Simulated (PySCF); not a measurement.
# C₅H₁₁FN+: a tour of settings, part 3 of 3

PySCF 2.14.0. Atoms count from 0.

### 6 Spin-spin couplings: PW91/pcSseg-0

What the job is given:

```
{"job": {"kind": "j", "xc": "PW91", "basis": "pcSseg-0"}, "charge": 1, "multiplicity": 1}
C     -1.087060     0.077222     1.181439
N     -0.337960    -0.022195    -0.078216
C     -1.253402    -0.178150    -1.209921
C      0.768156    -1.030414    -0.001018
C      1.801435     0.093499     0.159208
F      2.185518     0.244383     1.453977
C      0.678762     1.069266    -0.220013
H     -1.679770    -0.823913     1.331207
H     -1.754094     0.937411     1.148689
H     -0.399759     0.192969     2.018472
H     -0.695315    -0.251781    -2.141790
H     -1.848525    -1.081634    -1.083498
H     -1.922056     0.679942    -1.266889
H      0.686282    -1.710208     0.846372
H      0.870219    -1.595749    -0.924922
H      2.703229     0.067269    -0.453021
H      0.742239     1.438576    -1.241319
H      0.533341     1.899824     0.469586
```

Level: PW91/pcSseg-0 indirect spin-spin coupling, non-relativistic, gas phase.

Output:

```text
coarse grid: 14400 points
cycle   1  E = -350.5366842974  dE =  8.945e-01  |g| = 5.943e-01  |ddm| = 4.002e+00
cycle   2  E = -350.3579993100  dE =  1.787e-01  |g| = 1.190e+00  |ddm| = 2.216e+00
cycle   3  E = -350.6089061963  dE = -2.509e-01  |g| = 7.115e-02  |ddm| = 1.367e+00
cycle   4  E = -350.6097382292  dE = -8.320e-04  |g| = 4.651e-02  |ddm| = 1.129e-01
cycle   5  E = -350.6101814739  dE = -4.432e-04  |g| = 8.026e-03  |ddm| = 5.396e-02
cycle   6  E = -350.6101906532  dE = -9.179e-06  |g| = 3.735e-03  |ddm| = 1.133e-02
cycle   7  E = -350.6101938027  dE = -3.150e-06  |g| = 3.463e-04  |ddm| = 5.037e-03
final grid: 137728 points
cycle   8  E = -350.5427283527  dE = -4.010e-05  |g| = 8.091e-03  |ddm| = 5.235e-02
cycle   9  E = -350.5427106032  dE =  1.775e-05  |g| = 1.188e-02  |ddm| = 1.871e-02
cycle  10  E = -350.5427441869  dE = -3.358e-05  |g| = 1.521e-03  |ddm| = 1.148e-02
cycle  11  E = -350.5427445650  dE = -3.781e-07  |g| = 2.509e-04  |ddm| = 1.806e-03
cycle  12  E = -350.5427445784  dE = -1.342e-08  |g| = 6.886e-05  |ddm| = 4.227e-04
cycle  13  E = -350.5427445795  dE = -1.119e-09  |g| = 1.265e-05  |ddm| = 9.866e-05
cycle  14  E = -350.5427445795  dE = -3.195e-11  |g| = 4.651e-06  |ddm| = 2.422e-05
converged SCF energy = -350.5427445795

Indirect spin-spin couplings (Hz)
  i      j    bonds     total        FC       PSO       DSO        SD
  0 C    1 N    1    -11.019   -10.108    -0.072    -0.124    -0.714
  0 C    2 C    2      0.471     0.668    -0.200     0.003         -
  0 C    3 C    2     -0.904    -0.779    -0.144     0.019         -
  0 C    4 C    3      0.368     0.388    -0.004    -0.016         -
  0 C    5 F    4      1.455     1.864    -0.345     0.030    -0.093
  0 C    6 C    2     -0.928    -0.803    -0.144     0.019         -
  0 C    7 H    1    148.274   146.771     0.604     0.899         -
  0 C    8 H    1    148.328   146.825     0.604     0.899         -
  0 C    9 H    1    149.520   148.032     0.533     0.955         -
  0 C   10 H    3      7.014     7.362     0.161    -0.509         -
  0 C   11 H    3      1.839     1.841    -0.046     0.043         -
  0 C   12 H    3      1.837     1.840    -0.046     0.043         -
  0 C   13 H    3      4.517     4.354    -0.063     0.227         -
  0 C   14 H    3      3.324     3.598     0.149    -0.424         -
  0 C   16 H    3      3.327     3.602     0.150    -0.424         -
  0 C   17 H    3      4.517     4.354    -0.063     0.226         -
  1 N    2 C    1    -12.228   -11.382    -0.027    -0.122    -0.697
  1 N    3 C    1     -9.901    -7.620    -1.115    -0.135    -1.031
  1 N    4 C    2      0.376     0.274     0.090    -0.049     0.060
  1 N    5 F    3      2.021     1.668     0.117     0.016     0.219
  1 N    6 C    1     -9.935    -7.655    -1.114    -0.135    -1.030
  1 N    7 H    2      1.043     1.154    -0.084    -0.030     0.003
  1 N    8 H    2      1.035     1.146    -0.084    -0.030     0.003
  1 N    9 H    2      0.874     0.930    -0.024    -0.041     0.009
  1 N   10 H    2      0.830     0.896    -0.045    -0.024     0.003
  1 N   11 H    2      1.170     1.279    -0.084    -0.026     0.001
  1 N   12 H    2      1.160     1.269    -0.084    -0.026     0.001
  1 N   13 H    2      0.917     1.168    -0.216    -0.022    -0.013
  1 N   14 H    2      0.565     0.820    -0.224    -0.026    -0.005
  1 N   15 H    3     -5.651    -5.798    -0.027     0.141     0.034
  1 N   16 H    2      0.558     0.812    -0.224    -0.025    -0.005
  1 N   17 H    2      0.907     1.158    -0.216    -0.021    -0.013
  2 C    3 C    2     -0.988    -0.817    -0.178     0.007         -
  2 C    4 C    3      5.692     5.759    -0.015    -0.052         -
  2 C    5 F    4      5.707     5.756     0.314    -0.324    -0.038
  2 C    6 C    2     -0.969    -0.797    -0.178     0.007         -
  2 C    7 H    3      1.908     1.905    -0.034     0.037         -
  2 C    8 H    3      1.904     1.901    -0.034     0.037         -
  2 C    9 H    3      7.712     8.043     0.169    -0.501         -
  2 C   10 H    1    148.273   146.737     0.650     0.886         -
  2 C   11 H    1    148.366   146.861     0.639     0.866         -
  2 C   12 H    1    148.420   146.915     0.639     0.866         -
  2 C   13 H    3      0.699     0.898     0.097    -0.296         -
  2 C   14 H    3      4.288     4.168    -0.065     0.186         -
  2 C   15 H    4      0.649     0.803     0.109    -0.263         -
  2 C   16 H    3      4.309     4.188    -0.065     0.186         -
  2 C   17 H    3      0.699     0.898     0.097    -0.296         -
  3 C    4 C    1     64.454    63.860     0.282     0.312         -
  3 C    5 F    2     62.567    53.880     5.540     0.058     3.088
  3 C    6 C    2    -11.654   -11.571    -0.163     0.079         -
  3 C    7 H    3      2.625     2.620    -0.036     0.041         -
  3 C    8 H    3      8.353     8.643     0.177    -0.467         -
  3 C    9 H    3      1.734     1.699    -0.131     0.166         -
  3 C   10 H    3      2.030     1.967    -0.050     0.112         -
  3 C   11 H    3      2.034     2.044    -0.039     0.029         -
  3 C   12 H    3      8.275     8.563     0.174    -0.462         -
  3 C   13 H    1    163.163   161.838     0.184     1.140         -
  3 C   14 H    1    153.972   152.558     0.305     1.109         -
  3 C   15 H    2      0.145     0.138     0.114    -0.107         -
  3 C   16 H    3      0.791     1.025    -0.027    -0.207         -
  3 C   17 H    3      2.695     3.055     0.067    -0.427         -
  4 C    5 F    1   -400.721  -434.482    15.123     1.099    17.539
  4 C    6 C    1     64.464    63.871     0.282     0.312         -
  4 C    7 H    4     -0.541    -0.344     0.095    -0.292         -
  4 C    8 H    4     -0.541    -0.344     0.095    -0.292         -
  4 C    9 H    4     -0.191    -0.239    -0.119     0.167         -
  4 C   11 H    4     -0.334    -0.153     0.126    -0.308         -
  4 C   12 H    4     -0.341    -0.160     0.126    -0.307         -
  4 C   13 H    2     -7.101    -7.340     0.243    -0.004         -
  4 C   14 H    2     -3.180    -3.365     0.140     0.046         -
  4 C   15 H    1    186.682   185.331     0.041     1.311         -
  4 C   16 H    2     -3.198    -3.385     0.139     0.047         -
  4 C   17 H    2     -7.118    -7.358     0.243    -0.003         -
  5 F    6 C    2     62.512    53.820     5.544     0.058     3.091
  5 F    7 H    5     -0.232     0.052     0.567    -0.714    -0.137
  5 F    8 H    5     -0.235     0.048     0.566    -0.713    -0.137
  5 F    9 H    5      1.679     1.156    -1.016     1.522     0.017
  5 F   10 H    5     -0.191     0.210     0.801    -1.112    -0.090
  5 F   13 H    3     17.614    15.181     1.994     0.505    -0.066
  5 F   14 H    3     17.283    17.437     1.648    -1.635    -0.166
  5 F   15 H    2     62.497    60.936     6.070    -0.743    -3.765
  5 F   16 H    3     17.277    17.431     1.646    -1.634    -0.166
  5 F   17 H    3     17.602    15.167     1.998     0.505    -0.067
  6 C    7 H    3      8.356     8.646     0.177    -0.467         -
  6 C    8 H    3      2.625     2.620    -0.036     0.041         -
  6 C    9 H    3      1.724     1.689    -0.131     0.165         -
  6 C   10 H    3      2.029     1.966    -0.050     0.113         -
  6 C   11 H    3      8.283     8.572     0.174    -0.462         -
  6 C   12 H    3      2.041     2.050    -0.039     0.030         -
  6 C   13 H    3      2.688     3.048     0.067    -0.427         -
  6 C   14 H    3      0.793     1.027    -0.027    -0.207         -
  6 C   15 H    2      0.185     0.178     0.115    -0.108         -
  6 C   16 H    1    153.963   152.547     0.307     1.109         -
  6 C   17 H    1    163.140   161.814     0.186     1.141         -
  7 H    8 H    2    -12.742   -11.516     0.877    -2.103         -
  7 H    9 H    2    -12.674   -11.533     0.806    -1.947         -
  7 H   10 H    4     -0.967     0.040     0.630    -1.637         -
  7 H   11 H    4      0.565    -0.233    -0.801     1.599         -
  7 H   12 H    4     -0.521    -0.120     0.120    -0.521         -
  7 H   13 H    4      0.417    -0.234    -0.628     1.278         -
  7 H   14 H    4     -0.728    -0.177     0.317    -0.867         -
  7 H   15 H    5     -0.949     0.004     0.723    -1.676         -
  7 H   17 H    4     -0.652     0.295     0.671    -1.618         -
  8 H    9 H    2    -12.670   -11.528     0.806    -1.947         -
  8 H   10 H    4     -0.967     0.040     0.631    -1.638         -
  8 H   11 H    4     -0.520    -0.120     0.120    -0.520         -
  8 H   12 H    4      0.563    -0.233    -0.800     1.596         -
  8 H   13 H    4     -0.649     0.297     0.671    -1.618         -
  8 H   15 H    5     -0.949     0.004     0.723    -1.676         -
  8 H   16 H    4     -0.730    -0.178     0.318    -0.870         -
  8 H   17 H    4      0.412    -0.238    -0.628     1.278         -
  9 H   10 H    4      1.434     2.616     0.835    -2.017         -
  9 H   11 H    4     -0.944     0.028     0.616    -1.589         -
  9 H   12 H    4     -0.945     0.027     0.616    -1.589         -
  9 H   13 H    4      0.571    -0.228    -0.722     1.521         -
  9 H   14 H    4     -1.070    -0.018     0.697    -1.749         -
  9 H   15 H    5     -0.876     0.068     0.596    -1.540         -
  9 H   16 H    4     -1.073    -0.020     0.697    -1.750         -
  9 H   17 H    4      0.567    -0.230    -0.720     1.516         -
 10 H   11 H    2    -12.689   -11.424     0.861    -2.126         -
 10 H   12 H    2    -12.690   -11.426     0.861    -2.124         -
 10 H   13 H    4     -0.958    -0.117     0.563    -1.404         -
 10 H   14 H    4      0.622    -0.342    -0.883     1.847         -
 10 H   16 H    4      0.623    -0.342    -0.884     1.848         -
 10 H   17 H    4     -0.958    -0.117     0.563    -1.404         -
 11 H   12 H    2    -13.133   -11.865     0.899    -2.167         -
 11 H   13 H    4     -0.249    -0.097    -0.007    -0.145         -
 11 H   15 H    5     -0.684     0.008     0.581    -1.273         -
 11 H   16 H    4     -0.763     0.175     0.648    -1.586         -
 11 H   17 H    4     -0.879     0.174     0.771    -1.823         -
 12 H   13 H    4     -0.878     0.174     0.771    -1.823         -
 12 H   14 H    4     -0.769     0.169     0.647    -1.586         -
 12 H   15 H    5     -0.684     0.008     0.581    -1.273         -
 12 H   17 H    4     -0.250    -0.099    -0.008    -0.143         -
 13 H   14 H    2    -12.797   -11.862     0.849    -1.784         -
 13 H   15 H    3     -0.186     0.848     0.736    -1.770         -
 13 H   16 H    4     -1.960    -0.584     0.968    -2.345         -
 13 H   17 H    4      1.661     2.632     0.701    -1.672         -
 14 H   15 H    3      3.976     3.802    -0.064     0.238         -
 14 H   16 H    4      0.357     0.586     0.064    -0.293         -
 14 H   17 H    4     -1.961    -0.585     0.969    -2.345         -
 15 H   16 H    3      3.980     3.806    -0.064     0.238         -
 15 H   17 H    3     -0.185     0.850     0.736    -1.771         -
 16 H   17 H    2    -12.802   -11.867     0.850    -1.785         -
```

It took 58 s on 1 thread of Intel Xeon at 2.50GHz, shared host.

The basis is not made for couplings: without tight functions at the nuclei these values are rough.

Key values: J(C4,F5) -400.7 Hz, J(C4,H15) 186.7 Hz, J(C3,H13) 163.2 Hz (means over like pairs).

### 7 Comparing the runs: NMR shifts

Shifts (ppm) of some atoms, chosen among heavy atoms and hydrogens apart, means over like atoms, with basis size and wall time:

```csv
run,C4,C3,C0,H15,H14,N1,F5,functions,time
PBE0/pcSseg-1,82.3,74.7,54.9,5.63,4.61,67.1,-203.0,174,2.2 min
HF/pcSseg-1,74.7,68.0,50.1,5.47,4.40,41.4,-167.7,174,40 s
```

### 8 Comparing the runs: spin-spin couplings

Couplings (Hz), each a mean over the pairs like the one named, with basis size and wall time:

```csv
run,C4–F5,C4–H15,C3–H13,C3–H14,C2–H10,C0–H7,C3–C4,functions,time
PBE0/def2-SVP,-319.0,233.1,200.5,194.2,187.5,186.7,83.8,153,2.1 min
PW91/pcSseg-0,-400.7,186.7,163.2,154.0,148.4,148.7,64.5,85,58 s
```

### 9 Results

This closing draws on all 3 parts.

```
                                                               quantity                             value
¹³C shifts against TMS (PBE0/pcSseg-1, means over atoms taken as alike)        82.3, 74.7, 54.9, 54.1 ppm
 ¹H shifts against TMS (PBE0/pcSseg-1, means over atoms taken as alike)  5.63, 4.61, 4.49, 3.54, 3.23 ppm
                                 ¹⁵N shifts against NH3 (PBE0/pcSseg-1)                          67.1 ppm
                               ¹⁹F shifts against CFCl3 (PBE0/pcSseg-1)                        -203.0 ppm
                                        lowest singlet (PBE0/def2-SVPD)       8.91 eV (139 nm), f = 0.019
                                                         lowest triplet                           8.58 eV
                          largest coupling of the table (PBE0/def2-SVP)          ¹J(C,F) C4–F5, -319.0 Hz
                                               range of the shift of F5              -203.0 to -167.7 ppm
                                range of J(C4,F5), mean over like pairs               -400.7 to -319.0 Hz
```

**Reading.** Single values in the summary come from the first run of each kind that ended normally (PBE0/pcSseg-1; PBE0/def2-SVPD; PBE0/def2-SVP), which need not be the best level. H15 (hydrogen on an sp3 CH bonded to F) lies farthest downfield among hydrogen, at 5.63 ppm; its carbon carries F, hence the downfield position. At PBE0/pcSseg-1: Shielding is most anisotropic at C4 (span 88 ppm, paramagnetic term -145 ppm). The lowest singlet, at 8.91 eV, is HOMO→LUMO 0.83, HOMO→LUMO+1 0.12 and is weak. The lowest triplet lies 0.33 eV below the lowest singlet (triplets in Tamm-Dancoff, singlets in full TDDFT). In the run at PBE0/def2-SVP, the largest coupling of the table is C4–F5, -319.0 Hz, of which the Fermi-contact term gives -351.9 Hz. Couplings across rotatable bonds belong to this one conformer; where others are populated, the observed values are averages. Across the 2 runs the shift of F5 moves most, between -203.0 (PBE0/pcSseg-1) and -167.7 ppm (HF/pcSseg-1). The coupling C4–F5, as a mean over pairs of its kind, runs from -400.7 Hz (PW91/pcSseg-0) to -319.0 Hz (PBE0/def2-SVP). Couplings from bases without tight functions are rough.
